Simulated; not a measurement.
# PbS: properties at the relaxed cell, part 4 of 4

The task, for PbS: measure the bulk modulus from energies at several volumes.


**7. Point at V/V0 = 1.10**

input.yaml reads:

```yaml
crystal:
  lattice:
    - [2.1319570463, -6.3417385869, 0.0]
    - [2.1319570463, 6.3417385869, 0.0]
    - [0.0, 0.0, 4.3444734957]
  atoms:
    - { symbol: Pb, position: [0.8643077637, 0.1356922363, 0.75] }
    - { symbol: Pb, position: [0.1356922363, 0.8643077637, 0.25] }
    - { symbol: S, position: [0.6504255537, 0.3495744463, 0.75] }
    - { symbol: S, position: [0.3495744463, 0.6504255537, 0.25] }
basis:
  ecutwfc: 500
kpoints:
  mp_grid: { grid: [8, 8, 6] }
hamiltonian:
  xc: r2scan
scf:
  occupations: { method: gaussian, width: 0.02 }
output:
  forces: true
  stress: true
  eigenvalues: true
  write_density: true
  write_potential: true
  elf: true
  volumetric_format: npy
relax:
  adjacent_minimum: "off"
  f_tol: 0.01
  max_steps: 30
  cell: { stress_tol: 0.1, fix: [volume] }
```

Run with:

```console
dft run input.yaml --threads 2 --pin off --max-ram 5120MiB --backend cpu --events-out ev --progress --plain --runs-dir out
```

Standard output:

```text
Warning: RAYON_NUM_THREADS=2 ignored (pool sized by the plan → 2); use --threads N
[... 10 set-up lines as earlier in the session ...]
Crystal: 4 atoms, lattice volume = 117.477 Å³
Basis set: ecut = 500 eV, 2963 PW (Γ), exchange–correlation on 200×200×128 points (64 copies of the dense FFT grid, shifted against one another)
Bands: 24, of which v1, the nominal top of the filled ones, is band 20 counted from 1 (19 counted from 0)
[... 1 set-up line as earlier in the session ...]
Space group: Cmcm (ITA 63), of the structure as read, at distance tolerance 4.9e-5 Å
k-points: 84 of 384
[... 10 set-up lines as earlier in the session ...]
SCF iter   1: F=—  HF=-25655.831820 eV  |F-HF|=—  |Δ(HF+E_count)|=         —  Δρ=5.90e-3  dr2=2.69e-2  dr2_τ=9.53e-3  ethr=1.77e-3  ⟨swp⟩=7.3  Hψ=10612  notcnv=0
preconditioner: auto → Resta (q_TF=auto, 2.280 Å⁻¹)  ε∞=3.2  [insulator: Δε(μ)=1.589 eV  Ē_g=14.564 eV  σ=0.020 eV  W_gap=1.00  n_scr=26 (ndim 8)  ℏωp=21.7 eV  f_vac=0.001  D(μ)=0.00/eV (n_scr^D=0)  ε∞_Penn≈3.2]
SCF iter   2: F=—  HF=-25655.840851 eV  |F-HF|=—  |Δ(HF+E_count)|=   9.03e-3  Δρ=2.74e-3  dr2=6.84e-3  dr2_τ=2.02e-4  ethr=6.73e-5  ⟨swp⟩=2.2  Hψ=4708  notcnv=0
SCF iter   3: F=—  HF=-25655.840725 eV  |F-HF|=—  |Δ(HF+E_count)|=   1.27e-4  Δρ=6.44e-4  dr2=3.39e-4  dr2_τ=2.62e-5  ethr=1.71e-5  ⟨swp⟩=3.0  Hψ=4032  notcnv=0
SCF iter   4: F=—  HF=-25655.840830 eV  |F-HF|=—  |Δ(HF+E_count)|=   1.05e-4  Δρ=1.64e-4  dr2=4.54e-5  dr2_τ=5.32e-6  ethr=8.49e-7  ⟨swp⟩=2.1  Hψ=2786  notcnv=0
SCF iter   5: F=—  HF=-25655.840874 eV  |F-HF|=—  |Δ(HF+E_count)|=   4.38e-5  Δρ=4.17e-5  dr2=1.32e-6  dr2_τ=6.85e-8  ethr=1.13e-7  ⟨swp⟩=2.0  Hψ=2692  notcnv=0
SCF iter   6: F=—  HF=-25655.840875 eV  |F-HF|=—  |Δ(HF+E_count)|=   1.51e-6  Δρ=8.14e-6  dr2=1.19e-7  dr2_τ=1.03e-8  ethr=3.29e-9  ⟨swp⟩=2.0  Hψ=3696  notcnv=0
SCF iter   7: F=-25655.840875 eV  HF=-25655.840875 eV  |F-HF|=2.37e-9  |Δ(HF+E_count)|=   2.72e-9  Δρ=3.23e-6  dr2=1.18e-8  dr2_τ=3.90e-10  ethr=2.50e-10  ⟨swp⟩=9.8  Hψ=14661  notcnv=0
SCF 1 converged in 7 iterations: F = -25655.840875 eV  dr2 = 1.18e-8
relax step   1: F+E_penalty+E_count = -25655.84087502 eV  Δ(F+E_penalty+E_count) = +0.000e0 eV  max|allowed force component| = 2.439e-1 eV/Å  Δτ_max = 0.0000 Å  P = -2.821 GPa  Ω = 117.477 Å³  fix = [volume]  reactions: volume -2.821 GPa  (7 SCF iters, dr2 threshold 1.00e-7 eV, accepted)
Basis set: ecut = 500 eV, 2983 PW (Γ), exchange–correlation on 200×200×128 points (64 copies of the dense FFT grid, shifted against one another)
[... 2 set-up lines as earlier in the session ...]
iter 1 solved again at ethr=8.71e-5 eV; its pass at ethr=3.10e-3 eV (dr2=3.49e-2 eV) is discarded
SCF iter   1: F=—  HF=-25655.284374 eV  |F-HF|=—  |Δ(HF+E_count)|=         —  Δρ=5.05e-3  dr2=3.63e-2  dr2_τ=4.97e-1  ethr=8.71e-5  ⟨swp⟩=1.8  Hψ=13568  notcnv=0
preconditioner: auto → Resta (q_TF=auto, 2.280 Å⁻¹)  ε∞=3.2  [insulator: Δε(μ)=1.602 eV  Ē_g=14.662 eV  σ=0.020 eV  W_gap=1.00  n_scr=26 (ndim 8)  ℏωp=21.7 eV  f_vac=0.026  D(μ)=0.00/eV (n_scr^D=0)  ε∞_Penn≈3.2]
SCF iter   2: F=—  HF=-25655.850942 eV  |F-HF|=—  |Δ(HF+E_count)|=   5.67e-1  Δρ=2.56e-3  dr2=1.71e-2  dr2_τ=2.47e-4  ethr=8.71e-5  ⟨swp⟩=3.7  Hψ=5088  notcnv=0  defer=7
SCF iter   3: F=—  HF=-25655.848523 eV  |F-HF|=—  |Δ(HF+E_count)|=   2.42e-3  Δρ=1.76e-3  dr2=6.02e-3  dr2_τ=8.07e-5  ethr=4.28e-5  ⟨swp⟩=2.1  Hψ=2516  notcnv=0
SCF iter   4: F=—  HF=-25655.848220 eV  |F-HF|=—  |Δ(HF+E_count)|=   3.03e-4  Δρ=6.43e-4  dr2=3.89e-4  dr2_τ=1.95e-5  ethr=1.50e-5  ⟨swp⟩=2.0  Hψ=3988  notcnv=0
SCF iter   5: F=—  HF=-25655.848430 eV  |F-HF|=—  |Δ(HF+E_count)|=   2.11e-4  Δρ=3.70e-4  dr2=3.16e-4  dr2_τ=1.82e-6  ethr=9.72e-7  ⟨swp⟩=2.5  Hψ=3546  notcnv=0
SCF iter   6: F=—  HF=-25655.848384 eV  |F-HF|=—  |Δ(HF+E_count)|=   4.65e-5  Δρ=1.47e-4  dr2=4.65e-5  dr2_τ=2.95e-7  ethr=7.91e-7  ⟨swp⟩=2.4  Hψ=3728  notcnv=0
SCF iter   7: F=—  HF=-25655.848379 eV  |F-HF|=—  |Δ(HF+E_count)|=   4.91e-6  Δρ=6.26e-5  dr2=9.12e-6  dr2_τ=4.83e-8  ethr=1.16e-7  ⟨swp⟩=2.1  Hψ=3692  notcnv=0
SCF iter   8: F=—  HF=-25655.848378 eV  |F-HF|=—  |Δ(HF+E_count)|=   1.09e-6  Δρ=2.21e-5  dr2=1.24e-6  dr2_τ=4.35e-9  ethr=2.28e-8  ⟨swp⟩=2.3  Hψ=3722  notcnv=0
SCF iter   9: F=-25655.848377 eV  HF=-25655.848377 eV  |F-HF|=5.10e-8  |Δ(HF+E_count)|=   1.58e-7  Δρ=5.87e-6  dr2=9.08e-8  dr2_τ=3.87e-10  ethr=1.00e-9  ⟨swp⟩=11.4  Hψ=17300  notcnv=0
SCF 2 converged in 9 iterations: F = -25655.848377 eV  dr2 = 9.08e-8
relax step   2: F+E_penalty+E_count = -25655.84837738 eV  Δ(F+E_penalty+E_count) = -7.502e-3 eV  max|allowed force component| = 2.505e-1 eV/Å  Δτ_max = 0.0983 Å  P = -0.743 GPa  Ω = 117.477 Å³  fix = [volume]  reactions: volume -0.743 GPa  (9 SCF iters, dr2 threshold 4.00e-7 eV, accepted)
Basis set: ecut = 500 eV, 2975 PW (Γ), exchange–correlation on 200×200×128 points (64 copies of the dense FFT grid, shifted against one another)
iter 1 solved again at ethr=1.20e-5 eV; its pass at ethr=3.10e-3 eV (dr2=4.81e-3 eV) is discarded
SCF iter   1: F=—  HF=-25655.763319 eV  |F-HF|=—  |Δ(HF+E_count)|=         —  Δρ=2.19e-3  dr2=5.15e-3  dr2_τ=1.24e-1  ethr=1.20e-5  ⟨swp⟩=2.1  Hψ=13633  notcnv=0
preconditioner: auto → Resta (q_TF=auto, 2.280 Å⁻¹)  ε∞=3.2  [insulator: Δε(μ)=1.663 eV  Ē_g=14.596 eV  σ=0.020 eV  W_gap=1.00  n_scr=26 (ndim 8)  ℏωp=21.7 eV  f_vac=0.016  D(μ)=0.00/eV (n_scr^D=0)  ε∞_Penn≈3.2]
SCF iter   2: F=—  HF=-25655.859481 eV  |F-HF|=—  |Δ(HF+E_count)|=   9.62e-2  Δρ=1.28e-3  dr2=2.48e-3  dr2_τ=8.96e-5  ethr=1.20e-5  ⟨swp⟩=3.0  Hψ=5044  notcnv=0
SCF iter   3: F=—  HF=-25655.859493 eV  |F-HF|=—  |Δ(HF+E_count)|=   1.29e-5  Δρ=7.88e-4  dr2=7.13e-4  dr2_τ=2.38e-5  ethr=6.20e-6  ⟨swp⟩=2.5  Hψ=2615  notcnv=0
SCF iter   4: F=—  HF=-25655.859691 eV  |F-HF|=—  |Δ(HF+E_count)|=   1.97e-4  Δρ=1.32e-4  dr2=2.15e-5  dr2_τ=1.56e-6  ethr=1.78e-6  ⟨swp⟩=2.3  Hψ=3654  notcnv=0
SCF iter   5: F=—  HF=-25655.859734 eV  |F-HF|=—  |Δ(HF+E_count)|=   4.31e-5  Δρ=5.36e-5  dr2=4.78e-6  dr2_τ=6.01e-8  ethr=5.38e-8  ⟨swp⟩=2.8  Hψ=3801  notcnv=0
SCF iter   6: F=—  HF=-25655.859734 eV  |F-HF|=—  |Δ(HF+E_count)|=   1.21e-7  Δρ=1.72e-5  dr2=4.22e-7  dr2_τ=1.74e-8  ethr=1.20e-8  ⟨swp⟩=2.4  Hψ=3741  notcnv=0
SCF iter   7: F=-25655.859734 eV  HF=-25655.859734 eV  |F-HF|=2.00e-8  |Δ(HF+E_count)|=   3.36e-8  Δρ=6.28e-6  dr2=6.95e-8  dr2_τ=4.06e-10  ethr=1.00e-9  ⟨swp⟩=10.0  Hψ=14590  notcnv=0
SCF 3 converged in 7 iterations: F = -25655.859734 eV  dr2 = 6.95e-8
relax step   3: F+E_penalty+E_count = -25655.85973369 eV  Δ(F+E_penalty+E_count) = -1.136e-2 eV  max|allowed force component| = 2.726e-2 eV/Å  Δτ_max = 0.0487 Å  P = -1.552 GPa  Ω = 117.477 Å³  energy of the carried Pulay correction = -1.425e-18 eV  fix = [volume]  reactions: volume -1.552 GPa  (7 SCF iters, dr2 threshold 4.00e-7 eV, accepted)
iter 1 solved again at ethr=1.10e-6 eV; its pass at ethr=3.10e-3 eV (dr2=4.39e-4 eV) is discarded
SCF iter   1: F=—  HF=-25655.858724 eV  |F-HF|=—  |Δ(HF+E_count)|=         —  Δρ=4.06e-4  dr2=3.33e-4  dr2_τ=1.84e-3  ethr=1.10e-6  ⟨swp⟩=3.1  Hψ=13520  notcnv=0
preconditioner: auto → Resta (q_TF=auto, 2.280 Å⁻¹)  ε∞=3.2  [insulator: Δε(μ)=1.528 eV  Ē_g=14.600 eV  σ=0.020 eV  W_gap=1.00  n_scr=26 (ndim 8)  ℏωp=21.7 eV  f_vac=0.021  D(μ)=0.00/eV (n_scr^D=0)  ε∞_Penn≈3.2]
SCF iter   2: F=—  HF=-25655.860569 eV  |F-HF|=—  |Δ(HF+E_count)|=   1.84e-3  Δρ=2.79e-4  dr2=1.36e-4  dr2_τ=2.14e-6  ethr=8.33e-7  ⟨swp⟩=2.0  Hψ=3970  notcnv=0
SCF iter   3: F=—  HF=-25655.860555 eV  |F-HF|=—  |Δ(HF+E_count)|=   1.43e-5  Δρ=9.19e-5  dr2=1.66e-5  dr2_τ=1.21e-6  ethr=3.39e-7  ⟨swp⟩=2.1  Hψ=2747  notcnv=0
SCF iter   4: F=—  HF=-25655.860597 eV  |F-HF|=—  |Δ(HF+E_count)|=   4.20e-5  Δρ=3.53e-5  dr2=1.20e-6  dr2_τ=6.58e-8  ethr=4.15e-8  ⟨swp⟩=2.1  Hψ=2704  notcnv=0
SCF iter   5: F=—  HF=-25655.860598 eV  |F-HF|=—  |Δ(HF+E_count)|=   1.75e-6  Δρ=1.21e-5  dr2=1.77e-7  dr2_τ=1.01e-8  ethr=3.00e-9  ⟨swp⟩=2.0  Hψ=2845  notcnv=0
SCF iter   6: F=-25655.860599 eV  HF=-25655.860599 eV  |F-HF|=9.95e-9  |Δ(HF+E_count)|=   1.78e-7  Δρ=3.70e-6  dr2=1.51e-8  dr2_τ=5.00e-10  ethr=1.16e-10  ⟨swp⟩=10.4  Hψ=15154  notcnv=0
SCF 4 converged in 6 iterations: F = -25655.860599 eV  dr2 = 1.51e-8
relax step   4: F+E_penalty+E_count = -25655.86059860 eV  Δ(F+E_penalty+E_count) = -8.649e-4 eV  max|allowed force component| = 6.896e-3 eV/Å  Δτ_max = 0.0144 Å  P = -1.390 GPa  Ω = 117.477 Å³  energy of the carried Pulay correction = -1.425e-18 eV  fix = [volume]  reactions: volume -1.390 GPa  (6 SCF iters, dr2 threshold 4.65e-8 eV, accepted)
[... 1 set-up line as earlier in the session ...]
iter 1 solved again at ethr=1.83e-7 eV; its pass at ethr=3.10e-3 eV (dr2=7.30e-5 eV) is discarded
SCF iter   1: F=—  HF=-25655.860563 eV  |F-HF|=—  |Δ(HF+E_count)|=         —  Δρ=1.56e-5  dr2=4.20e-8  dr2_τ=1.64e-7  ethr=1.83e-7  ⟨swp⟩=3.1  Hψ=16710  notcnv=0
eigensolver tolerance schedule: the retry pair's looser diagonalisation over-reported the residual by 1738.81 of it (diagonalisation noise at 0.11 of the residual, at the tolerance the schedule requests for it); recorded, not acted on — ethr = c·dr2/N_el stays at c = 1.0e-1
preconditioner: auto → Resta (q_TF=auto, 2.280 Å⁻¹)  ε∞=3.2  [insulator: Δε(μ)=1.522 eV  Ē_g=14.600 eV  σ=0.020 eV  W_gap=1.00  n_scr=26 (ndim 8)  ℏωp=21.7 eV  f_vac=0.022  D(μ)=0.00/eV (n_scr^D=0)  ε∞_Penn≈3.2]
SCF iter   2: F=—  HF=-25655.860607 eV  |F-HF|=—  |Δ(HF+E_count)|=   4.44e-5  Δρ=8.20e-6  dr2=1.22e-8  dr2_τ=8.66e-9  ethr=1.05e-10  ⟨swp⟩=2.7  Hψ=3930  notcnv=0
SCF iter   3: F=—  HF=-25655.860607 eV  |F-HF|=—  |Δ(HF+E_count)|=   8.37e-8  Δρ=1.36e-6  dr2=2.33e-9  dr2_τ=3.27e-10  ethr=3.05e-11  ⟨swp⟩=2.8  Hψ=3690  notcnv=0
SCF iter   4: F=—  HF=-25655.860607 eV  |F-HF|=—  |Δ(HF+E_count)|=  7.53e-10  Δρ=4.34e-7  dr2=2.84e-10  dr2_τ=1.22e-11  ethr=5.81e-12  ⟨swp⟩=2.0  Hψ=2591  notcnv=0
SCF iter   5: F=-25655.860607 eV  HF=-25655.860607 eV  |F-HF|=1.82e-11  |Δ(HF+E_count)|=  9.82e-11  Δρ=1.13e-7  dr2=1.74e-11  dr2_τ=1.28e-12  ethr=1.00e-12  ⟨swp⟩=7.6  Hψ=11572  notcnv=0
SCF 5 converged in 5 iterations: F = -25655.860607 eV  dr2 = 1.74e-11
relax step   5: F+E_penalty+E_count = -25655.86060727 eV  Δ(F+E_penalty+E_count) = -8.665e-6 eV  max|allowed force component| = 6.845e-3 eV/Å  Δτ_max = 0.0000 Å  P = -1.390 GPa  Ω = 117.477 Å³  fix = [volume]  reactions: volume -1.390 GPa  stress off target by 1.83e-2 GPa on what of the cell is left free  SCF on the basis re-selected at this cell (its energy is not comparable with the rows above)  (5 SCF iters)
basis re-selected at this cell: Δ(F+E_penalty+E_count) = -8.665e-6 eV, ΔP = -0.000 GPa vs the last step (what re-selecting the basis moved, of the pressure what is left beyond the Pulay correction that the steps carried, after the strain that the cell walked since its last selection, with what the two solves' SCF thresholds leave and, on support functions, any second-order correction that the steps lacked; it is no measure of the basis error at this ecutwfc). This SCF's stress stands 1.83e-2 GPa from its target on what of the cell is left free (relax.cell.stress_tol is 1.00e-1 GPa) and its largest allowed force component is 6.84e-3 eV/Å (relax.f_tol is 1.00e-2 eV/Å): within both
SCF converged after 5 iterations
Free energy (F): -25655.860607 eV
Harris-Foulkes:  -25655.860607 eV  (|F-HF|=1.82e-11)
Internal energy: -25655.860607 eV  (E = F + TS)
E sigma→0 (E₀):  -25655.860607 eV
Fermi energy:    6.758410 eV
--- Per-component energies (eV) ---
  E_band       = -191.529369
  E_kinetic    = 784.324039
  E_local      = -2794.770039  (includes V_loc(G=0)·N_el)
  E_nonlocal   = 758.402779
  E_hartree    = 1099.640969
  E_xc         = -599.471036
  E_vxc        = -477.988244  (∫ρ·V_xc dr)
  E_paw        = -22082.933058  (= ΣΔE_a)
  E_vpaw       = -690.788918  (= ΣTr[D̂ρ^β])
  E_aug_tail   = 0.000040  (compensation charges beyond the density's cutoff)
  E_vtau       = 30.008950  (kinetic-family band-sum trace: ∫τ·v_τ [+ j·A + Jᵃ·Aᵃ] dr)
  E_ewald      = -2822.765774
  E_core_change = 1.711471  (= ΣΔE_core)
  E_smearing   = -0.000000  (= −TS)
  E_closure    = -0.000000  (closes the sum)
  Σ components = -25655.860607   (vs F -25655.860607, Δ=0.00e0)
--- Forces (eV/Å), atoms counted from 1 ---
  atom   1  Pb     0.00000000    -0.00481338     0.00000000
  atom   2  Pb    -0.00000000     0.00481338     0.00000000
  atom   3  S     -0.00000000    -0.00684494     0.00000000
  atom   4  S      0.00000000     0.00684494     0.00000000
  max |Σ_I F_I| component: 6.94e-18 eV/Å
--- Stress (GPa, compression-positive) ---
       -1.385905      -0.000000       0.000000
       -0.000000      -1.376256      -0.000000
        0.000000      -0.000000      -1.408509
  P = ⅓ Tr σ = -1.3902 GPa (-13.902 kbar)
--- Band table (eV; the first three rows and the last of 84) ---
  k-point 0: bands = ["-10.8332", "-10.7471", "-10.7358", "-10.7105", "-10.7037", "-10.7028", "-10.6888", "-10.6843", "-10.6556", "-10.6426", "-7.1481", "-5.5127", "-0.9602", "0.3131", "2.2738", "3.3759", "3.6224", "4.6003", "4.6693", "5.7469", "11.0911", "11.1508", "11.3467", "11.4835"]
  k-point 1: bands = ["-10.8180", "-10.7404", "-10.7342", "-10.7107", "-10.7073", "-10.7024", "-10.7013", "-10.6754", "-10.6550", "-10.6498", "-6.9969", "-5.5139", "-1.2938", "-0.1189", "2.4496", "3.7359", "3.8311", "4.7549", "5.0618", "5.5842", "10.5329", "10.5718", "10.6095", "11.2513"]
  k-point 2: bands = ["-10.7843", "-10.7379", "-10.7244", "-10.7232", "-10.7191", "-10.7018", "-10.6945", "-10.6670", "-10.6663", "-10.6560", "-6.5789", "-5.6307", "-1.7515", "-0.9771", "2.9714", "4.2185", "4.3818", "5.0516", "5.3683", "5.8038", "8.8352", "9.3453", "9.4997", "10.2931"]
  k-point 83: bands = ["-10.7588", "-10.7588", "-10.7244", "-10.7244", "-10.7116", "-10.7116", "-10.6713", "-10.6713", "-10.6636", "-10.6636", "-6.0129", "-6.0129", "-1.8481", "-1.8481", "4.6194", "4.6194", "4.9259", "4.9259", "5.7588", "5.7588", "8.1816", "8.1816", "9.5145", "9.5145"]
--- Relaxed structure (4 steps of the walk, 4 accepted, 1 SCFs on fresh bases) ---
  F+E_penalty+E_count = -25655.86060727 eV   max|allowed force component| = 6.845e-3 eV/Å   (the final SCF, on the basis selected at the relaxed cell)
  cell:  # Å, volume = 117.4773 Å³
    - [2.115663654893837, -6.473010810511086, 0.0]
    - [2.115663654893837, 6.473010810511086, 0.0]
    - [0.0, 0.0, 4.289147493595629]
  atoms:
    - { symbol: Pb, position: [0.8604775358797585, 0.13952246412024144, 0.7499999999999999] }
    - { symbol: Pb, position: [0.13952246412024144, 0.8604775358797585, 0.24999999999999997] }
    - { symbol: S, position: [0.6538274250020618, 0.3461725749979382, 0.7499999999999999] }
    - { symbol: S, position: [0.3461725749979382, 0.6538274250020618, 0.24999999999999997] }
```

It took 35 s on 2 threads of AMD EPYC 9R45 (Zen 5), shared host; peak memory 0.95 GiB.

The steps of the relaxation:

```csv
step,energy from step 1 (eV/cell),largest force component (eV/Å),pressure (GPa),volume (Å³)
1,0.0000,0.2439,-2.82,117.48
2,-0.0075,0.2505,-0.74,117.48
3,-0.0189,0.0273,-1.55,117.48
4,-0.0197,0.0069,-1.39,117.48
5,-0.0197,0.0068,-1.39,117.48
```

Step 1 is the start. Step 5 repeats the geometry before it on a plane-wave basis chosen anew for that cell, so its energy need not be comparable with the rows above.

Lengths and angles in the start's conventional setting:

|  | before | after | change |
| --- | --- | --- | --- |
| a (Å) | 4.264 | 4.231 | -0.8 % |
| b (Å) | 12.683 | 12.946 | +2.1 % |
| c (Å) | 4.344 | 4.289 | -1.3 % |
| volume (Å³/atom) | 29.37 | 29.37 | 0.0 % |
| shortest distance (Å) | 2.713 | 2.675 | -1.4 % |
| space group (0.01 Å) | Cmcm | Cmcm | same |

The run keeps the 8 symmetry operations of the start, so it could not have lowered the symmetry.

Axes a, b and c in the maps are those of this run's conventional cell (a, b, c = 4.231, 12.946, 4.289 Å).

Density in a lattice plane of the grid's cell (edges 12.95 and 4.29 Å, at 0.000 of the third edge), which holds Pb and S.

Values in e/Å³, 6 rows by 12 columns:
```
0.04 1.57 4.54 0.36 0.84 0.52 0.02 0.03 0.06 0.03 0.05 0.04
0.04 1.57 4.54 0.36 0.84 0.52 0.02 0.03 0.06 0.03 0.05 0.04
0.03 0.21 0.36 0.10 0.40 0.14 0.02 0.14 0.40 0.10 0.36 0.21
0.04 0.04 0.05 0.03 0.06 0.03 0.02 0.52 0.84 0.36 4.54 1.57
0.04 0.04 0.05 0.03 0.06 0.03 0.02 0.52 0.84 0.36 4.54 1.57
0.03 0.21 0.36 0.10 0.40 0.14 0.02 0.14 0.40 0.10 0.36 0.21
```
Columns run along the first of these edges and rows up along the second, over one cell in 12 and 6 even steps from the bottom left corner. Atoms in the plane (fractional): Pb at (0.14, 0.75), Pb at (0.86, 0.25), S at (0.35, 0.75), S at (0.65, 0.25).

ELF in the same plane.

Values, 6 rows by 12 columns:
```
0.18 0.43 0.14 0.51 0.37 0.85 0.03 0.05 0.13 0.03 0.05 0.04
0.18 0.43 0.14 0.51 0.37 0.85 0.03 0.05 0.13 0.03 0.05 0.04
0.03 0.40 0.34 0.24 0.80 0.62 0.01 0.62 0.80 0.24 0.34 0.40
0.18 0.04 0.05 0.03 0.13 0.05 0.03 0.85 0.37 0.51 0.14 0.43
0.18 0.04 0.05 0.03 0.13 0.05 0.03 0.85 0.37 0.51 0.14 0.43
0.03 0.40 0.34 0.24 0.80 0.62 0.01 0.62 0.80 0.24 0.34 0.40
```
Columns run along the first of these edges and rows up along the second, over one cell in 12 and 6 even steps from the bottom left corner. Atoms in the plane (fractional): Pb at (0.14, 0.75), Pb at (0.86, 0.25), S at (0.35, 0.75), S at (0.65, 0.25).

Both are smooth fields of the valence electrons: close to the nuclei they are not physical.

Maxima of ELF outside the ion cores: 0.88 in the shell around S, 0.9 Å from S; 0.60 beside Pb, off the lines to its neighbours, 1.4 Å from Pb.

**8. Point at V/V0 = 0.88**

input.yaml reads:

```yaml
crystal:
  lattice:
    - [2.003085122, -5.6258177142, 0.0]
    - [2.003085122, 5.6258177142, 0.0]
    - [0.0, 0.0, 4.1699309553]
  atoms:
    - { symbol: Pb, position: [0.8758315233, 0.1241684767, 0.75] }
    - { symbol: Pb, position: [0.1241684767, 0.8758315233, 0.25] }
    - { symbol: S, position: [0.6411391721, 0.3588608279, 0.75] }
    - { symbol: S, position: [0.3588608279, 0.6411391721, 0.25] }
basis:
  ecutwfc: 500
kpoints:
  mp_grid: { grid: [8, 8, 6] }
hamiltonian:
  xc: r2scan
scf:
  occupations: { method: gaussian, width: 0.02 }
output:
  forces: true
  stress: true
  eigenvalues: true
relax:
  adjacent_minimum: "off"
  f_tol: 0.01
  max_steps: 30
  cell: { stress_tol: 0.1, fix: [volume] }
```

Run with:

```console
dft run input.yaml --threads 2 --pin off --max-ram 5120MiB --backend cpu --events-out ev --progress --plain --runs-dir out
```

Standard output (excerpt; [...] marks lines left out):

```text
[...]
relax step   5: F+E_penalty+E_count = -25655.71344201 eV  Δ(F+E_penalty+E_count) = -7.349e-6 eV  max|allowed force component| = 9.365e-3 eV/Å  Δτ_max = 0.0000 Å  P = +6.235 GPa  Ω = 93.982 Å³  fix = [volume]  reactions: volume +6.235 GPa  stress off target by 1.89e-2 GPa on what of the [...]
SCF converged after 4 iterations
Free energy (F): -25655.713442 eV
[...]
E sigma→0 (E₀):  -25655.713442 eV
[...]
  cell:  # Å, volume = 93.9818 Å³
    - [2.00515549994406, -5.595310898661699, 0.0]
    - [2.00515549994406, 5.595310898661699, 0.0]
    - [0.0, 0.0, 4.188337255929304]
  atoms:
    - { symbol: Pb, position: [0.8774042199791745, 0.12259578002082544, 0.75] }
    - { symbol: Pb, position: [0.12259578002082544, 0.8774042199791745, 0.24999999999999997] }
    - { symbol: S, position: [0.6395379165364576, 0.36046208346354225, 0.75] }
    - { symbol: S, position: [0.36046208346354225, 0.6395379165364576, 0.24999999999999997] }
```

It took 32 s on 2 threads of AMD EPYC 9R45 (Zen 5), shared host; peak memory 0.87 GiB.

**9. Equation of state**

```csv
volume (Å³/atom),energy above the lowest point (meV/atom),pressure (GPa),gap on the mesh (eV)
23.495,51.9,6.23,1.29
24.296,26.3,4.06,1.34
25.097,10.5,2.33,1.39
25.898,2.3,0.99,1.42
26.699,0.0,0.01,1.46
27.500,1.9,-0.70,1.48
28.301,6.6,-1.16,1.50
29.369,15.1,-1.39,1.52
```

**10. Summary of results**

This closing draws on all 4 parts.

```
                     quantity          value
equilibrium volume of the fit  26.72 Å³/atom
                 bulk modulus         27 GPa
      its pressure derivative           10.5
```

**Reading.** The fit puts the minimum at 26.72 Å³/atom with B = 27 GPa and B' = 10.5. B' = 10.5 lies outside the usual range of about 3 to 6, so take the fit with care. The gap on the mesh goes from 1.29 eV at the smallest volume to 1.52 eV at the largest. Spin-orbit coupling is left out, which matters for the bands of Pb.
